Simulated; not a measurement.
# Y2Pd: a trial structure relaxed, part 2 of 2

Where does Y2Pd go from the start given, AlB2 type (P6/mmm, No. 191)?

DFT PBE, scalar-relativistic, plane waves, PAW. Earlier steps stand in the parts before.

### Step 4. Rough relaxation on the coarse mesh (candidate A)

input.yaml reads:

```yaml
crystal:
  lattice:
    - [5.0501367017, 0.0, 0.0]
    - [-2.5250683508, 4.3735466763, 0.0]
    - [0.0, 0.0, 3.1093737715]
  atoms:
    - { symbol: "Y", position: [0.3333333333, 0.6666666667, 0.5] }
    - { symbol: "Y", position: [0.6666666667, 0.3333333333, 0.5] }
    - { symbol: Pd, position: [0.0, 0.0, 0.0] }
basis:
  ecutwfc: 420
kpoints:
  mp_grid: { grid: [6, 6, 6] }
hamiltonian:
  xc: pbe
scf:
  occupations: { method: gaussian, width: 0.1 }
  lower_state_search: "off"
output:
  forces: true
  stress: true
  eigenvalues: true
relax:
  adjacent_minimum: "off"
  f_tol: 0.04
  max_steps: 70
  cell: { stress_tol: 0.4 }
```

Command:

```sh
$ dft run input.yaml --threads 1 --pin off --max-ram 2560MiB --backend cpu --events-out ev --progress --plain --runs-dir out
```

The program printed (excerpt; [...] marks lines left out):

```text
Warning: RAYON_NUM_THREADS=1 ignored (pool sized by the plan → 1); use --threads N
[...]
Pseudopotentials: kind: paw
Pseudopotential: Y, paw, valence charge 11, recommended cutoff 420 eV (normal), Y.paw
Pseudopotential: Pd, paw, valence charge 18, recommended cutoff 420 eV (normal), Pd.paw
Functional definition: PBE
[...]
Crystal: 3 atoms, lattice volume = 68.677 Å³
Basis set: ecut = 420 eV, 1337 PW (Γ), exchange–correlation on 72×72×48 points (8 copies of the dense FFT grid, shifted against one another)
Bands: 24, of which v1, the nominal top of the filled ones, is band 20 counted from 1 (19 counted from 0)
Symmetry: 24 space group operations
Space group: P6/mmm (ITA 191), of the structure as read, at distance tolerance 4.1e-5 Å
k-points: 28 of 216
[...]
SCF iter   1: F=—  HF=-14670.209547 eV  |F-HF|=—  |Δ(HF+E_count)|=         —  Δρ=7.65e-3  dr2=5.91e-2  ethr=1.77e-3  ⟨swp⟩=4.9  Hψ=2574  notcnv=0
[...]
  atom   1  Y     -0.00000000     0.00000000     0.00000000
  atom   2  Y      0.00000000     0.00000000     0.00000000
  atom   3  Pd    -0.00000000    -0.00000000     0.00000000
[...]
--- Stress (GPa, compression-positive) ---
        0.221909       0.000000       0.000000
        0.000000       0.221909       0.000000
        0.000000       0.000000      -0.191102
  P = ⅓ Tr σ = 0.0842 GPa (0.842 kbar)
--- Band table (eV; the first three rows and the last of 28) ---
[... band rows left out ...]
[...]
--- Relaxed structure (1 steps of the walk, 1 accepted, 1 SCFs on fresh bases) ---
  F+E_penalty+E_count = -14670.20280812 eV   max|allowed force component| = 7.093e-17 eV/Å   (the final SCF, on the basis selected at the relaxed cell)
  cell:  # Å, volume = 68.6768 Å³
    - [5.050136701725198, -2.88675721394205e-11, 0.0]
    - [-2.525068350837599, 4.373546676292611, 0.0]
    - [0.0, 0.0, 3.1093737715]
  atoms:
    - { symbol: Y, position: [0.3333333333333333, 0.6666666666666666, 0.5] }
    - { symbol: Y, position: [0.6666666666666666, 0.3333333333333333, 0.5] }
    - { symbol: Pd, position: [0.0, 0.0, 0.0] }
```

It took 7.6 s on 1 thread of Intel Xeon Platinum 8259CL at 2.50GHz (Skylake/Cascade Lake), shared host; peak memory 0.43 GiB.

Relaxation path:

```csv
step,E - E(step 1) (eV/cell),largest force component (eV/Å),pressure (GPa),volume (Å³)
1,0.0000,0.0000,0.08,68.68
2,0.0000,0.0000,0.08,68.68
```

Step 1 is the start. Step 2 repeats the geometry before it on a plane-wave basis chosen anew for that cell, so its energy need not be comparable with the rows above.

|  | before | after | change |
| --- | --- | --- | --- |
| a (Å) | 5.050 | 5.050 | 0.0 % |
| b (Å) | 5.050 | 5.050 | 0.0 % |
| c (Å) | 3.109 | 3.109 | 0.0 % |
| volume (Å³/atom) | 22.89 | 22.89 | 0.0 % |
| shortest distance (Å) | 2.916 | 2.916 | 0.0 % |
| space group (0.01 Å) | P6/mmm | P6/mmm | same |

The run keeps the 24 symmetry operations of the start, so it could not have lowered the symmetry.

### Step 5. The relaxation (candidate A)

input.yaml reads:

```yaml
crystal:
  lattice:
    - [5.0501367017, 0.0, 0.0]
    - [-2.5250683509, 4.3735466763, 0.0]
    - [0.0, 0.0, 3.1093737715]
  atoms:
    - { symbol: "Y", position: [0.3333333333, 0.6666666667, 0.5] }
    - { symbol: "Y", position: [0.6666666667, 0.3333333333, 0.5] }
    - { symbol: Pd, position: [0.0, 0.0, 0.0] }
basis:
  ecutwfc: 420
kpoints:
  mp_grid: { grid: [12, 12, 14] }
hamiltonian:
  xc: pbe
scf:
  occupations: { method: gaussian, width: 0.1 }
output:
  forces: true
  stress: true
  eigenvalues: true
relax:
  adjacent_minimum: "off"
  f_tol: 0.01
  max_steps: 80
  cell: { stress_tol: 0.05 }
```

Command:

```sh
$ dft run input.yaml --threads 1 --pin off --max-ram 2560MiB --backend cpu --events-out ev --progress --plain --runs-dir out
```

The program printed (excerpt; [...] marks lines left out):

```text
Warning: RAYON_NUM_THREADS=1 ignored (pool sized by the plan → 1); use --threads N
[...]
Pseudopotentials: kind: paw
Pseudopotential: Y, paw, valence charge 11, recommended cutoff 420 eV (normal), Y.paw
Pseudopotential: Pd, paw, valence charge 18, recommended cutoff 420 eV (normal), Pd.paw
Functional definition: PBE
[...]
Crystal: 3 atoms, lattice volume = 68.677 Å³
Basis set: ecut = 420 eV, 1337 PW (Γ), exchange–correlation on 72×72×48 points (8 copies of the dense FFT grid, shifted against one another)
Bands: 24, of which v1, the nominal top of the filled ones, is band 20 counted from 1 (19 counted from 0)
Symmetry: 24 space group operations
Space group: P6/mmm (ITA 191), of the structure as read, at distance tolerance 4.1e-5 Å
k-points: 152 of 2016
[...]
SCF iter   1: F=—  HF=-14670.220852 eV  |F-HF|=—  |Δ(HF+E_count)|=         —  Δρ=8.83e-3  dr2=8.45e-2  ethr=1.77e-3  ⟨swp⟩=4.8  Hψ=13834  notcnv=0
[...]
  atom   2  Y      0.00000000    -0.00000000    -0.00000000
  atom   3  Pd    -0.00000000     0.00000000     0.00000000
[...]
--- Stress (GPa, compression-positive) ---
       -0.003239      -0.000000       0.000000
       -0.000000      -0.003239       0.000000
        0.000000       0.000000      -0.004154
  P = ⅓ Tr σ = -0.0035 GPa (-0.035 kbar)
--- Band table (eV; the first three rows and the last of 152) ---
[... band rows left out ...]
[...]
--- Relaxed structure (3 steps of the walk, 3 accepted, 1 SCFs on fresh bases) ---
  F+E_penalty+E_count = -14670.21147231 eV   max|allowed force component| = 1.203e-16 eV/Å   (the final SCF, on the basis selected at the relaxed cell)
  cell:  # Å, volume = 68.7261 Å³
    - [5.055998921229829, 2.8900878153364356e-11, 0.0]
    - [-2.527999460639944, 4.3786235072772985, 0.0]
    - [0.0, 0.0, 3.1043945405169295]
  atoms:
    - { symbol: Y, position: [0.33333333333333337, 0.6666666666666667, 0.5000000000000001] }
    - { symbol: Y, position: [0.6666666666666666, 0.33333333333333326, 0.5000000000000001] }
    - { symbol: Pd, position: [-5.198444305741477e-35, -1.49844327756579e-35, 0.0] }
```

Wall time 67 s (1 thread of Intel Xeon Platinum 8259CL at 2.50GHz (Skylake/Cascade Lake), shared host); peak memory 0.56 GiB.

Relaxation path:

| step | energy from step 1 (eV/cell) | largest force component (eV/Å) | pressure (GPa) | volume (Å³) |
| --- | --- | --- | --- | --- |
| 1 | 0.0000 | 0.0000 | 0.03 | 68.68 |
| 2 | -0.0001 | 0.0000 | 0.02 | 68.71 |
| 3 | -0.0001 | 0.0000 | 0.00 | 68.73 |
| 4 | -0.0001 | 0.0000 | 0.00 | 68.73 |

Step 1 is the start. Step 4 repeats the geometry before it on a plane-wave basis chosen anew for that cell, so its energy need not be comparable with the rows above.

|  | before | after | change |
| --- | --- | --- | --- |
| a (Å) | 5.050 | 5.056 | +0.1 % |
| b (Å) | 5.050 | 5.056 | +0.1 % |
| c (Å) | 3.109 | 3.104 | -0.2 % |
| volume (Å³/atom) | 22.89 | 22.91 | +0.1 % |
| shortest distance (Å) | 2.916 | 2.919 | +0.1 % |
| space group (0.01 Å) | P6/mmm | P6/mmm | same |

The run keeps the 24 symmetry operations of the start, so it could not have lowered the symmetry.

### Step 6. Changed: hubbard.sites [{species: Pd, l: d, u_eff: 3.0}], hubbard.double_counting fll, occupations.method cold, occupations.width 0.15, scf.algorithm density_mixing

input.yaml reads:

```yaml
crystal:
  lattice:
    - [5.0559989212, 0.0, 0.0]
    - [-2.5279994606, 4.3786235073, 0.0]
    - [0.0, 0.0, 3.1043945405]
  atoms:
    - { symbol: "Y", position: [0.3333333333, 0.6666666667, 0.5] }
    - { symbol: "Y", position: [0.6666666667, 0.3333333333, 0.5] }
    - { symbol: Pd, position: [0.0, 0.0, 0.0] }
basis:
  ecutwfc: 420
kpoints:
  mp_grid: { grid: [12, 12, 14] }
hamiltonian:
  xc: pbe
  hubbard: { sites: [{ species: Pd, l: d, u_eff: 3.0 }], double_counting: fll }
scf:
  occupations: { method: cold, width: 0.15 }
  algorithm: density_mixing
output:
  forces: true
  eigenvalues: true
  stress: true
```

Command:

```sh
$ dft run input.yaml --threads 1 --pin off --max-ram 2560MiB --backend cpu --events-out ev --progress --plain --runs-dir out
```

The program printed (excerpt; [...] marks lines left out):

```text
Warning: RAYON_NUM_THREADS=1 ignored (pool sized by the plan → 1); use --threads N
Y: projections on atomic orbitals take those of the free atom [Ar 3d10] 4s2 4p6 4d1 5s2, of charge +0.00 (hamiltonian.pseudopotentials.projection_atoms); the dataset's partial waves leave at most 3.7e-6 of an orbital's norm unspanned inside its sphere
Pd: projections on atomic orbitals take those of the free atom [Ar 3d10] 4s2 4p6 4d10, of charge +0.00 (hamiltonian.pseudopotentials.projection_atoms); the dataset's partial waves leave at most 1.0e-5 of an orbital's norm unspanned inside its sphere
[...]
Pseudopotentials: kind: paw
Pseudopotential: Y, paw, valence charge 11, recommended cutoff 420 eV (normal), Y.paw
Pseudopotential: Pd, paw, valence charge 18, recommended cutoff 420 eV (normal), Pd.paw
Functional definition: PBE
[...]
Crystal: 3 atoms, lattice volume = 68.726 Å³
[...]
SCF converged after 12 iterations
Stability not checked: this state was not tested for a lower state beside it, because cold or Methfessel-Paxton smearing, or corrected tetrahedra, fill the levels in a way that the test cannot read (fill_not_monotonic; see scf.lower_state_search)
Free energy (F): -14669.219366 eV
[...]
E sigma→0 (E₀):  -14669.218272 eV
Entropy (-TS):   -0.003281 eV (-1.094 meV/atom)
Fermi energy:    13.359319 eV
[...]
--- Forces (eV/Å), atoms counted from 1 ---
  atom   1  Y     -0.00000000     0.00000000     0.00000000
  atom   2  Y     -0.00000000    -0.00000000     0.00000000
  atom   3  Pd    -0.00000000     0.00000000     0.00000000
[...]
--- Stress (GPa, compression-positive) ---
        1.391275       0.000000       0.000000
        0.000000       1.391275       0.000000
        0.000000       0.000000       0.772163
  P = ⅓ Tr σ = 1.1849 GPa (11.849 kbar)
--- Band table (eV; the first three rows and the last of 152) ---
[... band rows left out ...]
[...]
Occupation matrices written to <dir>
```

It took 31 s on 1 thread of Intel Xeon Platinum 8259CL at 2.50GHz (Skylake/Cascade Lake), shared host; peak memory 0.72 GiB.

| run | ending | energy change | pressure (GPa) | gap (eV) | force (eV/Å) | cycles | time |
| --- | --- | --- | --- | --- | --- | --- | --- |
| step 5 | converged | 0 | 0.0 | 0.00 | 0.00 | - | 67 s |
| variant | converged | +328.2 meV/atom (σ→0) (U changed: no physical gain or loss) | 1.2 | 0.00 | 0.00 | 12 | 31 s |

Changing the Hubbard U, smearing and solver moves the energy by +328.2 meV/atom (σ→0 values), and the pressure goes from 0.0 to 1.2 GPa. The U term adds an energy of its own, so the shift says nothing about which run is better.

### Step 7. Ranking

The summary covers parts 1 to 2.

Formation energies count from the elements, computed with the same settings in runs not shown here.

Rows marked E are candidates relaxed earlier by the same steps.

```
candidate                         start  space group at the end  atoms  volume (Å³/atom)  energy above the lowest (meV/atom)  gap on the mesh (eV)  formation energy (eV/atom)
       E1  TbCd2 type (P6/mmm, No. 191)                  P6/mmm      3             22.90                                 0.0                  0.00                      -0.004
        A   AlB2 type (P6/mmm, No. 191)                  P6/mmm      3             22.91                                 0.0                  0.00                      -0.004
```

What this shows: E1 and A end within 0.1 meV/atom of each other in the same space group, most likely the same structure. The ranking holds among these candidates alone. Its formation energy is near zero.
